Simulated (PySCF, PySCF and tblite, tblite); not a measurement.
# C₅H₅OP: a path driven as rotation about a bond, and NMR exchange, part 2 of 2

PySCF and tblite. Atoms count from 0. The steps go on from the part before.

### Step 9. Kinetics and line shapes

What the job is given:

```
{"job": {"smiles": "C=Pc1ccoc1", "charge": 0, "mult": 1, "motion": "rotation", "what": "heavy double bond", "atoms": [1, 0], "drives": [{"terms": [["t", [2, 1, 0, 7], 0.5], ["t", [2, 1, 0, 8], 0.5]], "by": 180, "n": 12}], "study": "path", "level": {"kind": "nmr", "xc": "BHandHLYP", "basis": "pcSseg-1", "solvent": "methanol"}, "fields": [80, 250, 700], "first": 0, "seed": 782, "refine": {"xc": "PBE0", "basis": "def2-SVP"}, "kind": "path"}, "charge": 0, "multiplicity": 1}
C      2.494296     0.441659    -0.319219
P      1.748109    -1.013929    -0.007714
C      0.012042    -0.523570     0.143872
C     -0.684114     0.620102    -0.348955
C     -1.977314     0.462684     0.028403
O     -2.142789    -0.683672     0.712893
C     -0.944834    -1.277058     0.772027
H      3.560597     0.462764    -0.470458
H      1.986826     1.389399    -0.374052
H     -0.278082     1.431993    -0.916017
H     -2.845895     1.072384    -0.125009
H     -0.876599    -2.215442     1.286288
```

Log:

```text
stationary points (kcal/mol above the start)
  n  kind          group   xTB      DFT    lowest mode
  0  minimum      C1       0.00     0.00      36.1
  1  saddle       Cs      45.34    73.60   -2160.2
  2  minimum      C1       0.00     0.00      27.6

GFN2-xTB energies: T/K, barrier G, reaction G (kcal/mol), k forward, k back (1/s)
 150.00    43.11    -0.04   4.84e-51   4.25e-51
 200.00    43.11    -0.05   3.29e-35    2.9e-35
 250.00    43.09    -0.06   1.11e-25    9.8e-26
 298.15    43.08    -0.07   1.64e-19   1.46e-19
 350.00    43.06    -0.08   9.45e-15   8.38e-15
 400.00    43.04    -0.09   2.54e-11   2.25e-11
 500.00    43.00    -0.12   1.66e-06   1.48e-06

BHandHLYP/pcSseg-1 + D3(BJ), IEF-PCM methanol energies: T/K, barrier G, reaction G (kcal/mol), k forward, k back (1/s)
 150.00    71.36    -0.04    3.3e-92   2.86e-92
 200.00    71.36    -0.05   4.39e-66   3.84e-66
 250.00    71.35    -0.06   2.21e-50   1.94e-50
 298.15    71.33    -0.08    3.2e-40   2.82e-40
 350.00    71.32    -0.09   2.15e-32    1.9e-32
 400.00    71.30    -0.10   9.28e-27    8.2e-27
 500.00    71.26    -0.12   7.44e-19   6.59e-19
```

Barriers by level (kcal/mol; entropies in cal/(mol K)). Zero-point and thermal terms come from xTB in every row. ΔG‡ leaves symmetry out; the rate counts one path; effective ΔG‡, where given, is the barrier that would give that rate by Eyring's equation alone:

```
                                        level    ΔE‡  with zero-point    ΔH‡  ΔS‡  ΔG‡ (298 K)  ΔE of reaction  k at 298 K (1/s)  effective ΔG‡
                                     GFN2-xTB  45.34            43.09  43.13  0.2        43.08            0.00           1.6e-19          43.08
BHandHLYP/pcSseg-1 + D3(BJ), IEF-PCM methanol  73.60            71.35  71.39  0.2        71.33            0.00           3.2e-40          71.33
```

Sites that the driver pairs across this motion, and where their lines would merge (no couplings; faster rotations, inversion at nitrogen or exchange between molecules can average them sooner):

```csv
nucleus,sites: shielding (ppm),proton frequency (MHz),spread (Hz),coalescence (K),lines at 298 K
1H,H7: 23.63; H8: 23.16,80,38,above 800,2
1H,H7: 23.63; H8: 23.16,250,118,above 800,2
1H,H7: 23.63; H8: 23.16,700,329,above 800,2
```

### Step 10. Shieldings, start: BHandHLYP/STO-3G in methanol

What the job is given:

```
{"job": {"kind": "nmr", "xc": "BHandHLYP", "basis": "STO-3G", "solvent": "methanol", "pop": false}, "charge": 0, "multiplicity": 1}
C      2.494296     0.441659    -0.319219
P      1.748109    -1.013929    -0.007714
C      0.012042    -0.523570     0.143872
C     -0.684114     0.620102    -0.348955
C     -1.977314     0.462684     0.028403
O     -2.142789    -0.683672     0.712893
C     -0.944834    -1.277058     0.772027
H      3.560597     0.462764    -0.470458
H      1.986826     1.389399    -0.374052
H     -0.278082     1.431993    -0.916017
H     -2.845895     1.072384    -0.125009
H     -0.876599    -2.215442     1.286288
```

Log:

```text
coarse grid: 11240 points
cycle   1  E = -602.6368490333  dE =  1.573e+00  |g| = 3.345e-01  |ddm| = 5.000e+00
cycle   2  E = -602.6552627815  dE = -1.841e-02  |g| = 2.793e-01  |ddm| = 7.914e-01
cycle   3  E = -602.6774134559  dE = -2.215e-02  |g| = 3.760e-02  |ddm| = 3.697e-01
cycle   4  E = -602.6776636794  dE = -2.502e-04  |g| = 3.075e-02  |ddm| = 1.036e-01
cycle   5  E = -602.6779908728  dE = -3.272e-04  |g| = 1.795e-03  |ddm| = 4.304e-02
cycle   6  E = -602.6779922308  dE = -1.358e-06  |g| = 8.267e-04  |ddm| = 3.879e-03
final grid: 106040 points
cycle   7  E = -602.6535826141  dE = -4.013e-06  |g| = 1.967e-03  |ddm| = 8.046e-03
cycle   8  E = -602.6535824816  dE =  1.325e-07  |g| = 2.008e-03  |ddm| = 5.305e-03
cycle   9  E = -602.6535838227  dE = -1.341e-06  |g| = 1.980e-04  |ddm| = 3.002e-03
cycle  10  E = -602.6535838361  dE = -1.337e-08  |g| = 7.736e-05  |ddm| = 3.411e-04
cycle  11  E = -602.6535838379  dE = -1.820e-09  |g| = 1.944e-05  |ddm| = 1.154e-04
cycle  12  E = -602.6535838381  dE = -1.992e-10  |g| = 9.093e-06  |ddm| = 4.866e-05
converged SCF energy = -602.6535838381

GIAO shielding tensors (ppm)
atom      isotropic    diamagn.    paramagn.     s11        s22        s33       span
  0 C       81.636     255.885    -174.249   -115.791    134.012    226.688    342.479
  1 P      237.878     955.220    -717.342   -266.435    315.333    664.734    931.169
  2 C      120.581     257.547    -136.966     54.619     98.944    208.180    153.560
  3 C      135.014     256.991    -121.977     61.804    132.102    211.135    149.331
  4 C      114.607     258.955    -144.348     53.759    118.551    171.510    117.751
  5 O      165.139     378.360    -213.221      8.291    139.404    347.723    339.432
  6 C      113.565     259.172    -145.606     51.251    121.246    168.199    116.948
  7 H       24.724      30.368      -5.645     17.312     26.489     30.371     13.059
  8 H       24.960      34.095      -9.135     16.761     25.200     32.920     16.159
  9 H       26.490      33.819      -7.328     23.591     27.216     28.664      5.073
 10 H       25.954      30.476      -4.522     23.778     25.649     28.436      4.657
 11 H       25.928      31.098      -5.170     23.426     26.170     28.187      4.761
```

Wall time 3.6 s (1 thread of Intel Xeon Platinum 8375C at 2.90GHz, shared host); peak memory 0.39 GiB.

Key values: HOMO -5.07 eV, LUMO 3.08 eV; dipole 0.36 D.

The input is unsound on purpose (minimal basis), so these values are not to be used.

### Step 11. Single-point energy, saddle of leg 1: BHandHLYP/STO-3G in methanol

What the job is given:

```
{"job": {"kind": "sp", "xc": "BHandHLYP", "basis": "STO-3G", "solvent": "methanol", "pop": false}, "charge": 0, "multiplicity": 1}
C      2.419340     0.607116    -0.428675
P      1.759774    -0.776639     0.419388
C     -0.004172    -0.491760     0.294841
C     -0.698816     0.589580    -0.332571
C     -2.017303     0.341663    -0.150002
O     -2.203749    -0.803644     0.538593
C     -0.994067    -1.303380     0.805338
H      2.888816     0.416211    -1.383166
H      2.929859     1.348543     0.169188
H     -0.245261     1.416567    -0.838110
H     -2.896263     0.878941    -0.447657
H     -0.938159    -2.223199     1.352833
```

Log:

```text
coarse grid: 11240 points
cycle   1  E = -602.3747994315  dE =  1.720e+00  |g| = 5.733e-01  |ddm| = 5.068e+00
cycle   2  E = -602.0095777219  dE =  3.652e-01  |g| = 1.074e+00  |ddm| = 3.486e+00
cycle   3  E = -602.4545016681  dE = -4.449e-01  |g| = 3.352e-01  |ddm| = 3.370e+00
cycle   4  E = -602.4799823578  dE = -2.548e-02  |g| = 2.133e-01  |ddm| = 2.480e-01
cycle   5  E = -602.4981099130  dE = -1.813e-02  |g| = 6.489e-02  |ddm| = 3.688e-01
cycle   6  E = -602.5165855933  dE = -1.848e-02  |g| = 9.538e-02  |ddm| = 9.476e-01
cycle   7  E = -602.5236064373  dE = -7.021e-03  |g| = 1.618e-01  |ddm| = 5.278e-01
cycle   8  E = -602.5249795967  dE = -1.373e-03  |g| = 1.558e-01  |ddm| = 3.556e-02
cycle   9  E = -602.5265440451  dE = -1.564e-03  |g| = 1.513e-01  |ddm| = 5.452e-02
cycle  10  E = -602.5279942920  dE = -1.450e-03  |g| = 1.658e-01  |ddm| = 1.610e-01
cycle  11  E = -602.5278195601  dE =  1.747e-04  |g| = 1.422e-01  |ddm| = 1.447e-01
cycle  12  E = -602.5094608905  dE =  1.836e-02  |g| = 7.422e-02  |ddm| = 9.355e-01
cycle  13  E = -602.5077721845  dE =  1.689e-03  |g| = 6.273e-02  |ddm| = 9.489e-02
cycle  14  E = -602.5232504363  dE = -1.548e-02  |g| = 8.766e-02  |ddm| = 6.445e-01
cycle  15  E = -602.5298317666  dE = -6.581e-03  |g| = 1.192e-01  |ddm| = 3.818e-01
cycle  16  E = -602.5272819394  dE =  2.550e-03  |g| = 1.002e-01  |ddm| = 1.800e-01
cycle  17  E = -602.5018614260  dE =  2.542e-02  |g| = 2.704e-02  |ddm| = 1.172e+00
cycle  18  E = -602.4986726162  dE =  3.189e-03  |g| = 3.510e-02  |ddm| = 6.188e-01
cycle  19  E = -602.5028096848  dE = -4.137e-03  |g| = 5.220e-02  |ddm| = 3.748e-01
cycle  20  E = -602.4990317331  dE =  3.778e-03  |g| = 3.751e-02  |ddm| = 3.172e-01
cycle  21  E = -602.4978898454  dE =  1.142e-03  |g| = 4.291e-02  |ddm| = 2.502e-01
cycle  22  E = -602.4985700827  dE = -6.802e-04  |g| = 3.024e-02  |ddm| = 1.527e-01
cycle  23  E = -602.4985810050  dE = -1.092e-05  |g| = 1.823e-02  |ddm| = 2.042e-01
cycle  24  E = -602.4986188494  dE = -3.784e-05  |g| = 3.588e-03  |ddm| = 9.552e-02
cycle  25  E = -602.4986223129  dE = -3.464e-06  |g| = 2.076e-03  |ddm| = 9.842e-03
final grid: 106040 points
cycle  26  E = -602.4745768512  dE = -1.501e-04  |g| = 6.080e-03  |ddm| = 7.454e-02
cycle  27  E = -602.4772835559  dE = -2.707e-03  |g| = 2.506e-02  |ddm| = 3.190e-01
cycle  28  E = -602.4744234307  dE =  2.860e-03  |g| = 3.467e-03  |ddm| = 4.205e-01
cycle  29  E = -602.4744543977  dE = -3.097e-05  |g| = 3.182e-03  |ddm| = 3.290e-02
cycle  30  E = -602.4744592569  dE = -4.859e-06  |g| = 3.778e-03  |ddm| = 4.206e-03
cycle  31  E = -602.4744271559  dE =  3.210e-05  |g| = 9.115e-04  |ddm| = 5.181e-02
cycle  32  E = -602.4744267476  dE =  4.083e-07  |g| = 2.098e-04  |ddm| = 5.390e-03
cycle  33  E = -602.4744267455  dE =  2.162e-09  |g| = 2.511e-05  |ddm| = 1.167e-03
cycle  34  E = -602.4744267457  dE = -2.414e-10  |g| = 1.282e-05  |ddm| = 1.115e-04
converged SCF energy = -602.4744267457
```

Run time: 2.9 s. Hardware: 1 thread of Intel Xeon Platinum 8375C at 2.90GHz, shared host; peak memory 0.39 GiB.

Key values: HOMO -0.82 eV, LUMO -0.09 eV; dipole 4.95 D.

The input is unsound on purpose (minimal basis), so these values are not to be used.

### Step 12. Second level: BHandHLYP/STO-3G + D3(BJ), IEF-PCM methanol

What the job is given:

```
{"job": {"smiles": "C=Pc1ccoc1", "charge": 0, "mult": 1, "motion": "rotation", "what": "heavy double bond", "atoms": [1, 0], "drives": [{"terms": [["t", [2, 1, 0, 7], 0.5], ["t", [2, 1, 0, 8], 0.5]], "by": 180, "n": 12}], "study": "path", "level": {"kind": "nmr", "xc": "BHandHLYP", "basis": "STO-3G", "solvent": "methanol", "bad": "minimal basis"}, "fields": [80, 250, 700], "first": 0, "seed": 782, "refine": {"xc": "PBE0", "basis": "def2-SVP"}, "kind": "pathvar"}, "charge": 0, "multiplicity": 1}
C      2.494296     0.441659    -0.319219
P      1.748109    -1.013929    -0.007714
C      0.012042    -0.523570     0.143872
C     -0.684114     0.620102    -0.348955
C     -1.977314     0.462684     0.028403
O     -2.142789    -0.683672     0.712893
C     -0.944834    -1.277058     0.772027
H      3.560597     0.462764    -0.470458
H      1.986826     1.389399    -0.374052
H     -0.278082     1.431993    -0.916017
H     -2.845895     1.072384    -0.125009
H     -0.876599    -2.215442     1.286288
```

Log:

```text
stationary points (kcal/mol above the start)
  n  kind          group   xTB      DFT    lowest mode
  0  minimum      C1       0.00     0.00      36.1
  1  saddle       Cs      45.34   112.51   -2160.2
  2  minimum      C1       0.00     0.00      27.6

GFN2-xTB energies: T/K, barrier G, reaction G (kcal/mol), k forward, k back (1/s)
 150.00    43.11    -0.04   4.84e-51   4.25e-51
 200.00    43.11    -0.05   3.29e-35    2.9e-35
 250.00    43.09    -0.06   1.11e-25    9.8e-26
 298.15    43.08    -0.07   1.64e-19   1.46e-19
 350.00    43.06    -0.08   9.45e-15   8.38e-15
 400.00    43.04    -0.09   2.54e-11   2.25e-11
 500.00    43.00    -0.12   1.66e-06   1.48e-06

BHandHLYP/pcSseg-1 + D3(BJ), IEF-PCM methanol energies: T/K, barrier G, reaction G (kcal/mol), k forward, k back (1/s)
 150.00    71.36    -0.04    3.3e-92   2.86e-92
 200.00    71.36    -0.05   4.39e-66   3.84e-66
 250.00    71.35    -0.06   2.21e-50   1.94e-50
 298.15    71.33    -0.08    3.2e-40   2.82e-40
 350.00    71.32    -0.09   2.15e-32    1.9e-32
 400.00    71.30    -0.10   9.28e-27    8.2e-27
 500.00    71.26    -0.12   7.44e-19   6.59e-19

BHandHLYP/STO-3G + D3(BJ), IEF-PCM methanol energies: T/K, barrier G, reaction G (kcal/mol), k forward, k back (1/s)
 150.00   110.27    -0.04  6.79e-149  5.89e-149
 200.00   110.27    -0.05  1.34e-108  1.17e-108
 250.00   110.26    -0.06   2.15e-84   1.89e-84
 298.15   110.24    -0.08   9.68e-69   8.52e-69
 350.00   110.22    -0.09   1.09e-56   9.64e-57
 400.00   110.20    -0.10   5.13e-48   4.53e-48
 500.00   110.17    -0.12   7.34e-36   6.49e-36
```

This level is unsound on purpose: minimal basis. Its values are not to be used.

Barriers by level (kcal/mol; entropies in cal/(mol K)). Zero-point and thermal terms come from xTB in every row. ΔG‡ leaves symmetry out; the rate counts one path; effective ΔG‡, where given, is the barrier that would give that rate by Eyring's equation alone:

```
                                        level     ΔE‡  with zero-point     ΔH‡  ΔS‡  ΔG‡ (298 K)  ΔE of reaction  k at 298 K (1/s)  effective ΔG‡
                                     GFN2-xTB   45.34            43.09   43.13  0.2        43.08            0.00           1.6e-19          43.08
BHandHLYP/pcSseg-1 + D3(BJ), IEF-PCM methanol   73.60            71.35   71.39  0.2        71.33            0.00           3.2e-40          71.33
  BHandHLYP/STO-3G + D3(BJ), IEF-PCM methanol  112.51           110.25  110.29  0.2       110.24            0.00           9.7e-69         110.24
```

### Step 13. What came out

The summary covers parts 1 to 2.

```
                                               quantity                               value
barrier (BHandHLYP/pcSseg-1 + D3(BJ), IEF-PCM methanol)  ΔE‡ 73.6, ΔG‡(298 K) 71.3 kcal/mol
                                     barrier (GFN2-xTB)                   ΔE‡ 45.3 kcal/mol
                                          rate at 298 K                         3.2e-40 s⁻¹
                                        end of the path   the start, renumbered or mirrored
                stages that failed or stayed incomplete                                   1
```

DFT puts the top 73.6 kcal/mol above the start (xTB: 45.3); the rate from the DFT barrier is 3.2e-40 s⁻¹ at 298 K. An error of 1.4 kcal/mol changes that rate tenfold. A twisted double bond can be a diradical, which a closed-shell calculation places too high. The DFT refinement failed, so xTB geometries stand.
